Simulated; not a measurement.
# Ta2Ti: a trial structure relaxed

Where does Ta2Ti go from the start given, cuprite type (Pn-3m, No. 224)?


Method: DFT PBE, scalar-relativistic, plane waves, PAW.

## (1) The system as given

It takes space group Pn-3m (No. 224, cubic). Conventional cell: a = 4.765 Å, b = 4.765 Å, c = 4.765 Å, α = 90.00°, β = 90.00°, γ = 90.00°. Ti (site symmetry -43m) is surrounded by 4 Ta at 2.06 Å. Ta (site symmetry -3m) has 2 Ti at 2.06 Å as nearest neighbours.

As a file:

```cif
data_structure
_symmetry_space_group_name_H-M 'Pn-3m:1'
_symmetry_Int_Tables_number 224
_cell_length_a 4.7650
_cell_length_b 4.7650
_cell_length_c 4.7650
_cell_angle_alpha 90.000
_cell_angle_beta 90.000
_cell_angle_gamma 90.000
_cell_volume 108.19
loop_
_atom_site_label
_atom_site_type_symbol
_atom_site_symmetry_multiplicity
_atom_site_Wyckoff_symbol
_atom_site_fract_x
_atom_site_fract_y
_atom_site_fract_z
_atom_site_occupancy
Ti1 Ti 2 a 0.00000 0.00000 0.00000 1
Ta1 Ta 4 b 0.25000 0.25000 0.25000 1
```

This is candidate A: cuprite type (Pn-3m, No. 224).

## (2) Quick check of gap, pressure and forces (candidate A)

The input, input.yaml:

```yaml
crystal:
  lattice:
    - [4.7649642369, 0.0, 0.0]
    - [0.0, 4.7649642369, 0.0]
    - [0.0, 0.0, 4.7649642369]
  atoms:
    - { symbol: Ti, position: [0.0, 0.0, 0.0] }
    - { symbol: Ti, position: [0.5, 0.5, 0.5] }
    - { symbol: Ta, position: [0.25, 0.25, 0.25] }
    - { symbol: Ta, position: [0.25, 0.75, 0.75] }
    - { symbol: Ta, position: [0.75, 0.75, 0.25] }
    - { symbol: Ta, position: [0.75, 0.25, 0.75] }
basis:
  ecutwfc: 420
kpoints:
  mp_grid: { grid: [4, 4, 4] }
hamiltonian:
  xc: pbe
scf:
  occupations: { method: gaussian, width: 0.1 }
  lower_state_search: "off"
output:
  forces: true
  stress: true
  eigenvalues: true
```

Command:

```
> dft run input.yaml --threads 1 --pin off --max-ram 2560MiB --backend cpu --events-out ev --progress --plain --runs-dir out
```

The log of the run, cut to the lines that bear on the results:

```text
[...]
SCF converged after 7 iterations
Free energy (F): -44707.316500 eV
[...]
E sigma→0 (E₀):  -44707.294666 eV
Entropy (-TS):   -0.043668 eV (-7.278 meV/atom)
Fermi energy:    16.624350 eV
[...]
--- Forces (eV/Å), atoms counted from 1 ---
  atom   1  Ti    -0.00000000    -0.00000000    -0.00000000
  atom   2  Ti     0.00000000     0.00000000     0.00000000
  atom   3  Ta     0.00000000    -0.00000000     0.00000000
  atom   4  Ta     0.00000000    -0.00000000     0.00000000
  atom   5  Ta     0.00000000    -0.00000000     0.00000000
  atom   6  Ta     0.00000000    -0.00000000     0.00000000
[...]
--- Stress (GPa, compression-positive) ---
       39.703142      -0.000000       0.000000
       -0.000000      39.703142       0.000000
       -0.000000       0.000000      39.703142
  P = ⅓ Tr σ = 39.7031 GPa (397.031 kbar)
--- Band table (eV; the first three rows and the last of 10) ---
[...]
```

Wall time 3.8 s (1 thread of AMD EPYC 7R43 (Zen 3), shared host); peak memory 0.42 GiB.

From the probe: pressure 39.7 GPa, largest force 0.00 eV/Å, gap on this mesh none (metal). Stress or forces are large, so a loose relaxation on a coarse mesh comes first.

## (3) Coarse relaxation (candidate A)

input.yaml: that of step 2 with these lines changed.

```diff
@@ -25 +25,6 @@
   eigenvalues: true
+relax:
+  adjacent_minimum: "off"
+  f_tol: 0.04
+  max_steps: 70
+  cell: { stress_tol: 0.4 }
```

Command:

```
> dft run input.yaml --threads 1 --pin off --max-ram 2560MiB --backend cpu --events-out ev --progress --plain --runs-dir out
```

The log of the run:

```text
Warning: RAYON_NUM_THREADS=1 ignored (pool sized by the plan → 1); use --threads N
Engine: dft, x86_64-unknown-linux-gnu
Pseudopotentials: kind: paw
Pseudopotential: Ti, paw, valence charge 12, recommended cutoff 420 eV (normal), Ti.paw
Pseudopotential: Ta, paw, valence charge 13, recommended cutoff 420 eV (normal), Ta.paw
Functional definition: PBE
  parameter kappa = 0.804
  parameter beta = 0.06672455060314922
  exchange = pbe_x(kappa = kappa, mu = beta*pi^2/3)
  correlation = pbe_c(beta = beta)
Crystal: 6 atoms, lattice volume = 108.188 Å³
Basis set: ecut = 420 eV, 2103 PW (Γ), exchange–correlation on 64×64×64 points (8 copies of the dense FFT grid, shifted against one another)
Bands: 46, of which v1, the nominal top of the filled ones, is band 38 counted from 1 (37 counted from 0)
Symmetry: 48 space group operations
Space group: Pn-3m (ITA 224), of the structure as read, at distance tolerance 4.8e-5 Å
k-points: 10 of 64
Non-local potential: Ti, projectors of the file, l = 0: 3, l = 1: 2, l = 2: 3, l = 3: 1
Non-local potential: Ta, projectors of the file, l = 0: 3, l = 1: 2, l = 2: 2, l = 3: 1
PAW form: soft (Blöchl's): semilocal exchange-correlation on the pseudo side does not see the compensation charge
PAW one-centre angular grid: Ti, 590 points (default); XC on 64 Gauss nodes
PAW one-centre angular grid: Ta, 590 points (default); XC on 64 Gauss nodes
Initial density: superposition of atomic densities (neutral atoms: chi_scale 0, normalization atom), corrected by the library's trained network
Initial wavefunctions: pseudopotential atomic-orbital guess
Functional: x = pbe(κ = 0.804, μ = 0.2195149727645171), c = pbe(β = 0.06672455060314922)
SCF iter   1: F=—  HF=-44707.347811 eV  |F-HF|=—  |Δ(HF+E_count)|=         —  Δρ=1.28e-2  dr2=1.67e-1  ethr=1.77e-3  ⟨swp⟩=5.8  Hψ=1741  notcnv=0
preconditioner: auto → Kerker (q_TF=auto, 2.572 Å⁻¹)  [metal: Δε(μ)=0.052 eV  Ē_g=3.731 eV  σ=0.100 eV  W_gap=0.29  n_scr=26 (ndim 8)  ℏωp=18.9 eV  f_vac=0.000  D(μ)=8.55/eV (n_scr^D=92)]
SCF iter   2: F=—  HF=-44707.325830 eV  |F-HF|=—  |Δ(HF+E_count)|=   2.20e-2  Δρ=6.87e-3  dr2=3.84e-2  ethr=2.20e-4  ⟨swp⟩=2.0  Hψ=623  notcnv=0  defer=1
SCF iter   3: F=—  HF=-44707.316665 eV  |F-HF|=—  |Δ(HF+E_count)|=   9.16e-3  Δρ=1.21e-3  dr2=2.02e-3  ethr=5.05e-5  ⟨swp⟩=2.6  Hψ=740  notcnv=0  defer=1
SCF iter   4: F=—  HF=-44707.316350 eV  |F-HF|=—  |Δ(HF+E_count)|=   3.15e-4  Δρ=3.74e-4  dr2=1.77e-4  ethr=2.66e-6  ⟨swp⟩=2.0  Hψ=568  notcnv=0  defer=1
SCF iter   5: F=—  HF=-44707.316330 eV  |F-HF|=—  |Δ(HF+E_count)|=   1.99e-5  Δρ=9.54e-5  dr2=1.21e-5  ethr=2.33e-7  ⟨swp⟩=2.1  Hψ=502  notcnv=0  defer=1
SCF iter   6: F=—  HF=-44707.316500 eV  |F-HF|=—  |Δ(HF+E_count)|=   1.70e-4  Δρ=2.10e-5  dr2=4.64e-7  ethr=1.59e-8  ⟨swp⟩=2.0  Hψ=560  notcnv=0  defer=1
SCF iter   7: F=-44707.316500 eV  HF=-44707.316500 eV  |F-HF|=2.17e-9  |Δ(HF+E_count)|=   1.17e-9  Δρ=3.41e-6  dr2=7.40e-9  ethr=1.32e-10  ⟨swp⟩=10.2  Hψ=1829  notcnv=0
SCF 1 converged in 7 iterations: F = -44707.316500 eV  dr2 = 7.40e-9
relax step   1: F+E_penalty+E_count = -44707.31650042 eV  Δ(F+E_penalty+E_count) = +0.000e0 eV  max|allowed force component| = 3.855e-18 eV/Å  Δτ_max = 0.0000 Å  P = +39.703 GPa  Ω = 108.188 Å³  (7 SCF iters, dr2 threshold 1.00e-7 eV, accepted)
Crystal: 6 atoms, lattice volume = 124.794 Å³
Basis set: ecut = 420 eV, 2469 PW (Γ), exchange–correlation on 64×64×64 points (8 copies of the dense FFT grid, shifted against one another)
Initial density: handed on by an earlier stage of this run
Initial wavefunctions: those handed on with the density
SCF iter   1: F=—  HF=-44710.703220 eV  |F-HF|=—  |Δ(HF+E_count)|=         —  Δρ=3.61e-2  dr2=2.85e0  ethr=3.10e-3  ⟨swp⟩=9.5  Hψ=1958  notcnv=0
preconditioner: auto → Kerker (q_TF=auto, 2.512 Å⁻¹)  [metal: Δε(μ)=0.022 eV  Ē_g=3.132 eV  σ=0.100 eV  W_gap=0.13  n_scr=26 (ndim 8)  ℏωp=17.6 eV  f_vac=0.000  D(μ)=15.52/eV (n_scr^D=250)]
SCF iter   2: F=—  HF=-44710.348626 eV  |F-HF|=—  |Δ(HF+E_count)|=   3.55e-1  Δρ=1.14e-2  dr2=2.04e-1  ethr=3.10e-3  ⟨swp⟩=2.5  Hψ=724  notcnv=0  defer=14
SCF iter   3: F=—  HF=-44710.315406 eV  |F-HF|=—  |Δ(HF+E_count)|=   3.32e-2  Δρ=4.21e-3  dr2=1.95e-2  ethr=2.68e-4  ⟨swp⟩=2.0  Hψ=567  notcnv=0  defer=16
SCF iter   4: F=—  HF=-44710.311412 eV  |F-HF|=—  |Δ(HF+E_count)|=   3.99e-3  Δρ=7.47e-4  dr2=7.34e-4  ethr=2.57e-5  ⟨swp⟩=2.0  Hψ=561  notcnv=0  defer=16
SCF iter   5: F=—  HF=-44710.311362 eV  |F-HF|=—  |Δ(HF+E_count)|=   4.94e-5  Δρ=1.50e-4  dr2=3.24e-5  ethr=9.66e-7  ⟨swp⟩=2.0  Hψ=568  notcnv=0  defer=16
SCF iter   6: F=—  HF=-44710.311417 eV  |F-HF|=—  |Δ(HF+E_count)|=   5.51e-5  Δρ=4.47e-5  dr2=2.67e-6  ethr=4.27e-8  ⟨swp⟩=2.0  Hψ=609  notcnv=0  defer=16
SCF iter   7: F=-44710.311417 eV  HF=-44710.311417 eV  |F-HF|=2.45e-7  |Δ(HF+E_count)|=   1.44e-7  Δρ=1.32e-5  dr2=3.62e-7  ethr=7.89e-10  ⟨swp⟩=11.3  Hψ=2254  notcnv=0
the search or the solves at the SCF's close seem to have found levels that the self-consistency loop had missed (the run counts 1). By its estimate they hold under 1e-12 electrons; where the run keeps them, the occupations were computed again with them
SCF 2 converged in 7 iterations: F = -44710.311417 eV  dr2 = 3.62e-7
relax step   2: F+E_penalty+E_count = -44710.31141704 eV  Δ(F+E_penalty+E_count) = -2.995e0 eV  max|allowed force component| = 6.418e-17 eV/Å  Δτ_max = 0.0000 Å  P = +19.798 GPa  Ω = 124.794 Å³  energy of the carried Pulay correction = -8.825e-3 eV  (7 SCF iters, dr2 threshold 6.00e-7 eV, accepted)
Crystal: 6 atoms, lattice volume = 143.019 Å³
Basis set: ecut = 420 eV, 2801 PW (Γ), exchange–correlation on 64×64×64 points (8 copies of the dense FFT grid, shifted against one another)
SCF iter   1: F=—  HF=-44712.065268 eV  |F-HF|=—  |Δ(HF+E_count)|=         —  Δρ=3.18e-2  dr2=2.99e0  ethr=3.10e-3  ⟨swp⟩=10.0  Hψ=2006  notcnv=0
preconditioner: auto → Kerker (q_TF=auto, 2.455 Å⁻¹)  [metal: Δε(μ)=0.014 eV  Ē_g=2.724 eV  σ=0.100 eV  W_gap=0.08  n_scr=32 (ndim 8)  ℏωp=16.4 eV  f_vac=0.000  D(μ)=18.50/eV (n_scr^D=256)]
SCF iter   2: F=—  HF=-44711.668542 eV  |F-HF|=—  |Δ(HF+E_count)|=   3.97e-1  Δρ=7.04e-3  dr2=1.52e-1  ethr=3.10e-3  ⟨swp⟩=3.3  Hψ=741  notcnv=0  defer=12
SCF iter   3: F=—  HF=-44711.640802 eV  |F-HF|=—  |Δ(HF+E_count)|=   2.77e-2  Δρ=3.42e-3  dr2=2.53e-2  ethr=2.00e-4  ⟨swp⟩=2.1  Hψ=543  notcnv=0  defer=13
SCF iter   4: F=—  HF=-44711.633955 eV  |F-HF|=—  |Δ(HF+E_count)|=   6.85e-3  Δρ=5.85e-4  dr2=6.65e-4  ethr=3.32e-5  ⟨swp⟩=2.0  Hψ=587  notcnv=0  defer=13
SCF iter   5: F=—  HF=-44711.633888 eV  |F-HF|=—  |Δ(HF+E_count)|=   6.61e-5  Δρ=1.33e-4  dr2=2.49e-5  ethr=8.75e-7  ⟨swp⟩=2.0  Hψ=572  notcnv=0  defer=13
SCF iter   6: F=—  HF=-44711.633997 eV  |F-HF|=—  |Δ(HF+E_count)|=   1.09e-4  Δρ=3.50e-5  dr2=1.93e-6  ethr=3.28e-8  ⟨swp⟩=2.0  Hψ=745  notcnv=0  defer=13
SCF iter   7: F=-44711.633997 eV  HF=-44711.633997 eV  |F-HF|=4.67e-8  |Δ(HF+E_count)|=   3.36e-8  Δρ=8.20e-6  dr2=1.49e-7  ethr=7.89e-10  ⟨swp⟩=11.5  Hψ=2245  notcnv=0
SCF 3 converged in 7 iterations: F = -44711.633997 eV  dr2 = 1.49e-7
relax step   3: F+E_penalty+E_count = -44711.63399709 eV  Δ(F+E_penalty+E_count) = -1.323e0 eV  max|allowed force component| = 2.139e-17 eV/Å  Δτ_max = 0.0000 Å  P = +4.634 GPa  Ω = 143.019 Å³  energy of the carried Pulay correction = -1.718e-2 eV  (7 SCF iters, dr2 threshold 6.00e-7 eV, accepted)
[... 11 lines left out ...]
relax step   4: F+E_penalty+E_count = -44711.73729953 eV  Δ(F+E_penalty+E_count) = -1.033e-1 eV  max|allowed force component| = 6.939e-18 eV/Å  Δτ_max = 0.0000 Å  P = +0.587 GPa  Ω = 149.689 Å³  energy of the carried Pulay correction = -1.995e-2 eV  (6 SCF iters, dr2 threshold 6.00e-7 eV, accepted)
[... 11 lines left out ...]
relax step   5: F+E_penalty+E_count = -44711.73885961 eV  Δ(F+E_penalty+E_count) = -1.560e-3 eV  max|allowed force component| = 1.349e-17 eV/Å  Δτ_max = 0.0000 Å  P = +0.034 GPa  Ω = 150.709 Å³  energy of the carried Pulay correction = -2.036e-2 eV  (6 SCF iters, dr2 threshold 6.00e-7 eV, accepted)
[... 11 lines left out ...]
relax step   6: F+E_penalty+E_count = -44711.79135962 eV  Δ(F+E_penalty+E_count) = -5.250e-2 eV  max|allowed force component| = 1.166e-17 eV/Å  Δτ_max = 0.0000 Å  P = +0.508 GPa  Ω = 150.709 Å³  stress off target by 5.08e-1 GPa  SCF on the basis re-selected at this cell (its energy is not comparable with the rows above)  (6 SCF iters)
[... 12 lines left out ...]
relax step   7: F+E_penalty+E_count = -44711.79278017 eV  Δ(F+E_penalty+E_count) = -1.421e-3 eV  max|allowed force component| = 1.966e-17 eV/Å  Δτ_max = 0.0000 Å  P = +0.041 GPa  Ω = 151.654 Å³  energy of the carried Pulay correction = -1.932e-4 eV  (6 SCF iters, dr2 threshold 6.00e-7 eV, accepted)
iter 1 solved again at ethr=3.15e-7 eV; its pass at ethr=3.10e-3 eV (dr2=2.40e-4 eV) is discarded
SCF iter   1: F=—  HF=-44711.792776 eV  |F-HF|=—  |Δ(HF+E_count)|=         —  Δρ=9.33e-6  dr2=2.21e-8  ethr=3.15e-7  ⟨swp⟩=3.4  Hψ=2964  notcnv=0
eigensolver tolerance schedule: the retry pair's looser diagonalisation over-reported the residual by 10826.39 of it (diagonalisation noise at an unbounded share of the residual, at the tolerance the schedule requests for it); recorded, not acted on — ethr = c·dr2/N_el stays at c = 1.0e-1
preconditioner: auto → Kerker (q_TF=auto, 2.432 Å⁻¹)  [metal: Δε(μ)=0.022 eV  Ē_g=2.643 eV  σ=0.100 eV  W_gap=0.12  n_scr=32 (ndim 8)  ℏωp=16.0 eV  f_vac=0.000  D(μ)=15.47/eV (n_scr^D=202)]
SCF iter   2: F=—  HF=-44711.792988 eV  |F-HF|=—  |Δ(HF+E_count)|=   2.11e-4  Δρ=4.96e-6  dr2=7.15e-9  ethr=2.91e-11  ⟨swp⟩=3.4  Hψ=1035  notcnv=0
iter 3 did not close the SCF: its close was put off for the readings that it lacked (scf_convergence_deferred on its scf_iter line)
SCF iter   3: F=-44711.792988 eV  HF=-44711.792988 eV  |F-HF|=6.26e-10  |Δ(HF+E_count)|=   5.80e-9  Δρ=1.27e-6  dr2=1.95e-9  ethr=9.41e-12  ⟨swp⟩=2.4  Hψ=706  notcnv=0
iter 4 did not close the SCF: its close was put off for the readings that it lacked (scf_convergence_deferred on its scf_iter line)
SCF iter   4: F=-44711.792988 eV  HF=-44711.792988 eV  |F-HF|=5.82e-11  |Δ(HF+E_count)|=  2.04e-10  Δρ=3.69e-7  dr2=2.47e-10  ethr=2.57e-12  ⟨swp⟩=2.0  Hψ=575  notcnv=0
iter 5 did not close the SCF: its close was put off for the readings that it lacked (scf_convergence_deferred on its scf_iter line)
SCF iter   5: F=-44711.792988 eV  HF=-44711.792988 eV  |F-HF|=7.28e-12  |Δ(HF+E_count)|=  7.28e-12  Δρ=1.46e-7  dr2=4.10e-11  ethr=1.00e-12  ⟨swp⟩=1.0  Hψ=460  notcnv=0
SCF iter   6: F=-44711.792988 eV  HF=-44711.792988 eV  |F-HF|=1.46e-11  |Δ(HF+E_count)|=  2.18e-11  Δρ=4.72e-8  dr2=4.40e-12  ethr=1.00e-12  ⟨swp⟩=3.1  Hψ=1186  notcnv=0
SCF 8 converged in 6 iterations: F = -44711.792988 eV  dr2 = 4.40e-12
relax step   8: F+E_penalty+E_count = -44711.79298755 eV  Δ(F+E_penalty+E_count) = -2.074e-4 eV  max|allowed force component| = 1.947e-17 eV/Å  Δτ_max = 0.0000 Å  P = +0.040 GPa  Ω = 151.654 Å³  stress off target by 4.03e-2 GPa  SCF on the basis re-selected at this cell (its energy is not comparable with the rows above)  (6 SCF iters)
basis re-selected at this cell: Δ(F+E_penalty+E_count) = -2.074e-4 eV, ΔP = -0.001 GPa vs the last step (what re-selecting the basis moved, of the pressure what is left beyond the Pulay correction that the steps carried, after the strain that the cell walked since its last selection, with what the two solves' SCF thresholds leave and, on support functions, any second-order correction that the steps lacked; it is no measure of the basis error at this ecutwfc). This SCF's stress stands 4.03e-2 GPa from its target on what of the cell is left free (relax.cell.stress_tol is 4.00e-1 GPa) and its largest allowed force component is 1.95e-17 eV/Å (relax.f_tol is 4.00e-2 eV/Å): within both
SCF converged after 6 iterations
Free energy (F): -44711.792988 eV
Harris-Foulkes:  -44711.792988 eV  (|F-HF|=1.46e-11)
Internal energy: -44711.715638 eV  (E = F + TS)
E sigma→0 (E₀):  -44711.754313 eV
Entropy (-TS):   -0.077349 eV (-12.892 meV/atom)
Fermi energy:    11.071490 eV
--- Per-component energies (eV) ---
  E_band       = -1192.118730
  E_kinetic    = 2011.467644
  E_local      = -6135.387612  (includes V_loc(G=0)·N_el)
  E_nonlocal   = 86.002371
  E_hartree    = 2347.031581
  E_xc         = -1058.171071
  E_vxc        = -1046.101701  (∫ρ·V_xc dr)
  E_paw        = -35687.498084  (= ΣΔE_a)
  E_vpaw       = -802.163539  (= ΣTr[D̂ρ^β])
  E_aug_tail   = 0.000852  (compensation charges beyond the density's cutoff)
  E_ewald      = -6275.161320
  E_smearing   = -0.077349  (= −TS)
  E_closure    = 0.000000  (closes the sum)
  Σ components = -44711.792988   (vs F -44711.792988, Δ=0.00e0)
--- Forces (eV/Å), atoms counted from 1 ---
  atom   1  Ti     0.00000000    -0.00000000     0.00000000
  atom   2  Ti    -0.00000000     0.00000000    -0.00000000
  atom   3  Ta     0.00000000     0.00000000    -0.00000000
  atom   4  Ta    -0.00000000     0.00000000    -0.00000000
  atom   5  Ta    -0.00000000    -0.00000000    -0.00000000
  atom   6  Ta    -0.00000000    -0.00000000     0.00000000
  max |Σ_I F_I| component: 1.73e-18 eV/Å
--- Stress (GPa, compression-positive) ---
        0.040347      -0.000000      -0.000000
       -0.000000       0.040347       0.000000
       -0.000000       0.000000       0.040347
  P = ⅓ Tr σ = 0.0403 GPa (0.403 kbar)
--- Band table (eV; the first three rows and the last of 10) ---
  k-point 0: bands = ["-57.2294", "-57.2212", "-57.2212", "-57.2212", "-44.3276", "-44.2993", "-24.1100", "-24.1100", "-24.1100", "-23.8421", "-23.8421", "-23.7948", "-23.7948", "-23.7948", "-23.7659", "-23.7659", "-23.7659", "-23.5867", "-20.8250", "-20.8250", "-20.8250", "-20.2086", "-20.2086", "-20.2086", "5.3261", "8.2894", "8.2894", "8.2894", "8.3613", "8.3613", "10.3685", "10.3685", "10.3685", "10.3838", "10.4072", "10.4072", "11.4315", "11.4315", "11.6058", "11.6058", "11.6058", "12.7304", "12.9790", "12.9790", "12.9790", "13.0805"]
  k-point 1: bands = ["-57.2282", "-57.2224", "-57.2212", "-57.2212", "-44.3235", "-44.3034", "-24.1021", "-24.1021", "-24.0466", "-23.8369", "-23.8352", "-23.8017", "-23.7949", "-23.7949", "-23.7763", "-23.7763", "-23.7742", "-23.6704", "-20.8139", "-20.8139", "-20.7222", "-20.2891", "-20.2171", "-20.2171", "5.7527", "8.2095", "8.5498", "8.5744", "8.5744", "8.6139", "9.3802", "9.8889", "10.2180", "10.2378", "10.2378", "10.3267", "11.1112", "11.1380", "11.5927", "11.7285", "11.7285", "12.1170", "12.1170", "12.7045", "13.1252", "13.1252"]
  k-point 2: bands = ["-57.2253", "-57.2253", "-57.2212", "-57.2212", "-44.3135", "-44.3135", "-24.0938", "-24.0938", "-23.8911", "-23.8911", "-23.8185", "-23.8185", "-23.7951", "-23.7951", "-23.7872", "-23.7872", "-23.7841", "-23.7841", "-20.8024", "-20.8024", "-20.4948", "-20.4948", "-20.2258", "-20.2258", "6.9417", "6.9417", "9.0172", "9.0172", "9.0959", "9.0959", "9.1135", "9.1135", "9.9726", "9.9726", "9.9820", "9.9820", "10.7921", "10.7921", "11.5287", "11.5287", "12.0126", "12.0126", "12.0562", "12.0562", "12.5853", "12.5853"]
  k-point 9: bands = ["-57.2268", "-57.2220", "-57.2220", "-57.2220", "-44.3277", "-44.2992", "-24.1190", "-24.1190", "-24.1190", "-23.8153", "-23.8153", "-23.8153", "-23.7814", "-23.7814", "-23.7769", "-23.7769", "-23.7769", "-23.5903", "-20.8239", "-20.8239", "-20.8239", "-20.2091", "-20.2091", "-20.2091", "8.2192", "8.2192", "8.2192", "8.7180", "8.8315", "8.8315", "9.5973", "9.5973", "9.5973", "10.1276", "10.1276", "10.1276", "11.0740", "11.2570", "11.2570", "11.2570", "11.4502", "11.4502", "11.4502", "12.4256", "12.4256", "13.0294"]
--- Relaxed structure (6 steps of the walk, 6 accepted, 2 SCFs on fresh bases) ---
  F+E_penalty+E_count = -44711.79298755 eV   max|allowed force component| = 1.947e-17 eV/Å   (the final SCF, on the basis selected at the relaxed cell)
  cell:  # Å, volume = 151.6540 Å³
    - [5.33275042715372, -3.434575067490571e-33, -2.0543252740130515e-33]
    - [-6.098778157226246e-34, 5.33275042715372, -6.419766481290786e-35]
    - [-1.925929944387236e-33, -6.419766481290786e-35, 5.33275042715372]
  atoms:
    - { symbol: Ti, position: [9.733676112830343e-34, -3.8171796450288536e-34, -4.598839231019839e-35] }
    - { symbol: Ti, position: [0.5, 0.5, 0.5] }
    - { symbol: Ta, position: [0.25, 0.25, 0.25] }
    - { symbol: Ta, position: [0.25, 0.75, 0.75] }
    - { symbol: Ta, position: [0.75, 0.75, 0.25] }
    - { symbol: Ta, position: [0.75, 0.25, 0.75] }
```

It took 44 s on 1 thread of AMD EPYC 7R43 (Zen 3), shared host; peak memory 0.45 GiB.

Step by step:

```
step  energy from step 1 (eV/cell)  largest force component (eV/Å)  pressure (GPa)  volume (Å³)
   1                        0.0000                          0.0000           39.70       108.19
   2                       -2.9949                          0.0000           19.80       124.79
   3                       -4.3175                          0.0000            4.63       143.02
   4                       -4.4208                          0.0000            0.59       149.69
   5                       -4.4224                          0.0000            0.03       150.71
   6                       -4.4749                          0.0000            0.51       150.71
   7                       -4.4763                          0.0000            0.04       151.65
   8                       -4.4765                          0.0000            0.04       151.65
```

Step 1 is the start. Steps 6, 8 each repeat the geometry before them on a plane-wave basis chosen anew, so the energy can jump there without any move.

|  | before | after | change |
| --- | --- | --- | --- |
| a (Å) | 4.765 | 5.333 | +11.9 % |
| b (Å) | 4.765 | 5.333 | +11.9 % |
| c (Å) | 4.765 | 5.333 | +11.9 % |
| volume (Å³/atom) | 18.03 | 25.28 | +40.2 % |
| shortest distance (Å) | 2.063 | 2.309 | +11.9 % |
| space group (0.01 Å) | Pn-3m | Pn-3m | same |

Forces and stress were held to the start's 48 operations: a distortion of lower symmetry was not tested.

[end of part 1 of 2]
